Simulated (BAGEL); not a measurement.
**AlHCl2O (SMILES [OH][Al]([Cl])[Cl]): HF/6-31G(d) (density fitting with qzvpp-jkfit, spherical functions)**

What is the vertical ionisation energy of AlHCl2O at HF/6-31G* (density fitting with qzvpp-jkfit, spherical functions)? 

The results are computed with BAGEL 1.2.2.

20 further runs of the same task are left out: 20 set aside as unsound or not needed.

## Step 1: Starting point

AlHCl2O: 5 atoms, total charge 0, spin state singlet. As SMILES, `[OH][Al]([Cl])[Cl]`. Geometry: a GFN2-xTB relaxation, a rough one for these elements and not checked as a minimum.

Bond lengths: Al1–Cl2 2.030 Å, Al1–Cl3 2.029 Å, Al1–O4 1.640 Å, O4–H5 0.946 Å. Angles: Cl2–Al1–Cl3 122.7°, Cl2–Al1–O4 118.6°, Cl3–Al1–O4 118.7°, Al1–O4–H5 179.3°.

## Step 2: A single-point energy at HF/6-31G(d) (density fitting with qzvpp-jkfit, spherical functions)

Contents of calc.json:

```json
{ "bagel": [

{
  "title": "molecule",
  "basis": "6-31gs.json",
  "df_basis": "qzvpp-jkfit",
  "angstrom": "true",
  "geometry": [
    { "atom": "Al", "xyz": [       0.230780,       0.385800,      -0.074320 ] },
    { "atom": "Cl", "xyz": [       2.254930,       0.306210,      -0.199310 ] },
    { "atom": "Cl", "xyz": [      -0.812370,       2.114450,      -0.277420 ] },
    { "atom": "O", "xyz": [      -0.594660,      -1.004120,       0.200170 ] },
    { "atom": "H", "xyz": [      -1.078680,      -1.802350,       0.350870 ] }
  ]
},

{ "title": "hf" },

{ "title": "print", "file": "orbitals.molden", "orbitals": "true" }

]}
```

The basis set 6-31G* is read from a file made from the Basis Set Exchange's data (not shown).

Run with:

```bash
$ BAGEL_NUM_THREADS=1 BAGEL calc.json > calc.out
```

Log:

```text
* using 1 threads per process

  ===============================================================
  ===============================================================

  *** Geometry ***

  { "atom" : "Al", "xyz" : [      0.436111,      0.729056,     -0.140444 ] },
  { "atom" : "Cl", "xyz" : [      4.261200,      0.578653,     -0.376641 ] },
  { "atom" : "Cl", "xyz" : [     -1.535157,      3.995731,     -0.524248 ] },
  { "atom" : "O", "xyz" : [     -1.123745,     -1.897512,      0.378266 ] },
  { "atom" : "H", "xyz" : [     -2.038410,     -3.405948,      0.663048 ] },

  Number of auxiliary basis functions:      479

  Since a DF basis is specified, we compute 2- and 3-index integrals:
    o Being stored without compression. Storage requirement is 0.019 GB

  Number of basis functions:       70
  Number of electrons      :       56

    * METHOD: MOLECULE                             0.22

  *** RHF ***

  === Nuclear Repulsion ===
   248.9382406072

      * DIIS with orbital gradients will be used.

  === RHF iteration (6-31gs.json) ===
      0      -1236.31716029          0.02152339           0.07
      1      -1236.43428038          0.01437921           0.06
      2      -1236.50385523          0.00106552           0.06
      3      -1236.50457507          0.00026404           0.06
      4      -1236.50463584          0.00005995           0.06
      5      -1236.50463872          0.00001405           0.06
      6      -1236.50463893          0.00000412           0.06
      7      -1236.50463895          0.00000095           0.06
      8      -1236.50463895          0.00000028           0.06
      9      -1236.50463895          0.00000013           0.06
     10      -1236.50463895          0.00000003           0.06
     11      -1236.50463895          0.00000001           0.06
    * SCF iteration converged.

    * Permanent dipole moment:
           (    0.462181,     0.763128,    -0.147372) a.u.

    * METHOD: HF                                   0.87

    * METHOD: PRINT                                0.01

  ===============================================================
```

It took 1.2 s on 1 thread of Arm Neoverse V1, shared host; peak memory 0.1 GiB.

## Step 3: The doublet cation at the same level

Contents of calc.json:

```json
{ "bagel" : [

{
  "title" : "molecule",
  "basis" : "6-31gs.json",
  "df_basis" : "qzvpp-jkfit",
  "angstrom" : true,
  "geometry" : [
    { "atom" : "Al", "xyz" : [    0.230780,    0.385800,   -0.074320 ] },
    { "atom" : "Cl", "xyz" : [    2.254930,    0.306210,   -0.199310 ] },
    { "atom" : "Cl", "xyz" : [   -0.812370,    2.114450,   -0.277420 ] },
    { "atom" : "O", "xyz" : [   -0.594660,   -1.004120,    0.200170 ] },
    { "atom" : "H", "xyz" : [   -1.078680,   -1.802350,    0.350870 ] }
  ]
},
{ "title" : "uhf", "charge" : 1, "nopen" : 1 },
{ "title" : "print", "file" : "orbitals.molden", "orbitals" : true }

]}
```

The basis set 6-31G* is read from a file made from the Basis Set Exchange's data (not shown).

Run with:

```bash
$ BAGEL_NUM_THREADS=1 BAGEL calc.json > calc.out
```

Log:

```text
* using 1 threads per process

  ===============================================================
  ===============================================================

  *** Geometry ***

  { "atom" : "Al", "xyz" : [      0.436111,      0.729056,     -0.140444 ] },
  { "atom" : "Cl", "xyz" : [      4.261200,      0.578653,     -0.376641 ] },
  { "atom" : "Cl", "xyz" : [     -1.535157,      3.995731,     -0.524248 ] },
  { "atom" : "O", "xyz" : [     -1.123745,     -1.897512,      0.378266 ] },
  { "atom" : "H", "xyz" : [     -2.038410,     -3.405948,      0.663048 ] },

  Number of auxiliary basis functions:      479

  Since a DF basis is specified, we compute 2- and 3-index integrals:
    o Being stored without compression. Storage requirement is 0.019 GB

  Number of basis functions:       70
  Number of electrons      :       56

    * METHOD: MOLECULE                             0.23

  *** Open-shell HF ***

  === Nuclear Repulsion ===
   248.9382406072

      * DIIS with orbital gradients will be used.

  === UHF iteration (6-31gs.json) ===
      0      -1235.88285065          0.04346549           0.12
      1      -1235.96335975          0.03613651           0.12
      2      -1236.01428045          0.02690481           0.12
      3      -1236.07633646          0.00124198           0.12
      4      -1236.07735940          0.00061457           0.12
      5      -1236.07777378          0.00039837           0.12
      6      -1236.07806351          0.00021147           0.12
      7      -1236.07818626          0.00011154           0.12
      8      -1236.07822816          0.00009141           0.12
      9      -1236.07825492          0.00008089           0.12
     10      -1236.07826935          0.00007930           0.12
     11      -1236.07826977          0.00007801           0.11
     12      -1236.07827049          0.00007855           0.11
     13      -1236.07826645          0.00006716           0.11
     14      -1236.07827018          0.00004114           0.12
     15      -1236.07826895          0.00001168           0.11
     16      -1236.07826938          0.00001111           0.11
     17      -1236.07826941          0.00000609           0.12
     18      -1236.07826957          0.00000405           0.12
     19      -1236.07826958          0.00000236           0.11
     20      -1236.07826957          0.00000118           0.11
     21      -1236.07826957          0.00000088           0.12
     22      -1236.07826957          0.00000040           0.12
     23      -1236.07826958          0.00000029           0.11
     24      -1236.07826958          0.00000014           0.11
     25      -1236.07826958          0.00000010           0.12
     26      -1236.07826958          0.00000009           0.11
     27      -1236.07826958          0.00000008           0.12
     28      -1236.07826958          0.00000009           0.12
     29      -1236.07826958          0.00000008           0.12
     30      -1236.07826958          0.00000008           0.11
     31      -1236.07826958          0.00000007           0.12
     32      -1236.07826958          0.00000006           0.12
     33      -1236.07826958          0.00000004           0.12
     34      -1236.07826958          0.00000004           0.11
     35      -1236.07826958          0.00000004           0.12
     36      -1236.07826958          0.00000003           0.12
     37      -1236.07826958          0.00000003           0.11
     38      -1236.07826958          0.00000003           0.11
     39      -1236.07826958          0.00000002           0.11
     40      -1236.07826958          0.00000001           0.12
     41      -1236.07826958          0.00000001           0.11
    * SCF iteration converged.

    * S^2 (UHF) is 0.7924

    * Permanent dipole moment:
           (    0.080857,     0.117984,    -0.019747) a.u.

    * METHOD: UHF                                  5.03

    * METHOD: PRINT                                0.01

  ===============================================================
```

Wall time 5.4 s (1 thread of Arm Neoverse V1, shared host); peak memory 0.1 GiB.

## Step 4: Outcome

Level: HF/6-31G* (density fitting with qzvpp-jkfit, spherical functions).

| quantity | value |
| --- | --- |
| singlet AlHCl2O: total energy | -1236.50464 Eh |
| singlet AlHCl2O: dipole moment | 2.30 D |
| singlet AlHCl2O: HOMO energy | -12.48 eV |
| singlet AlHCl2O: LUMO energy | 2.33 eV |
| singlet AlHCl2O: HOMO–LUMO gap | 14.81 eV |
| doublet cation: total energy | -1236.07827 Eh |
| doublet cation: ⟨S²⟩ | 0.792 |
| vertical ionisation energy (to the doublet cation) | 11.602 eV |

In words: Removing an electron at fixed nuclei costs 11.60 eV (268 kcal/mol). The negative HOMO energy of the first species, 12.48 eV, lies 0.88 eV above that difference.
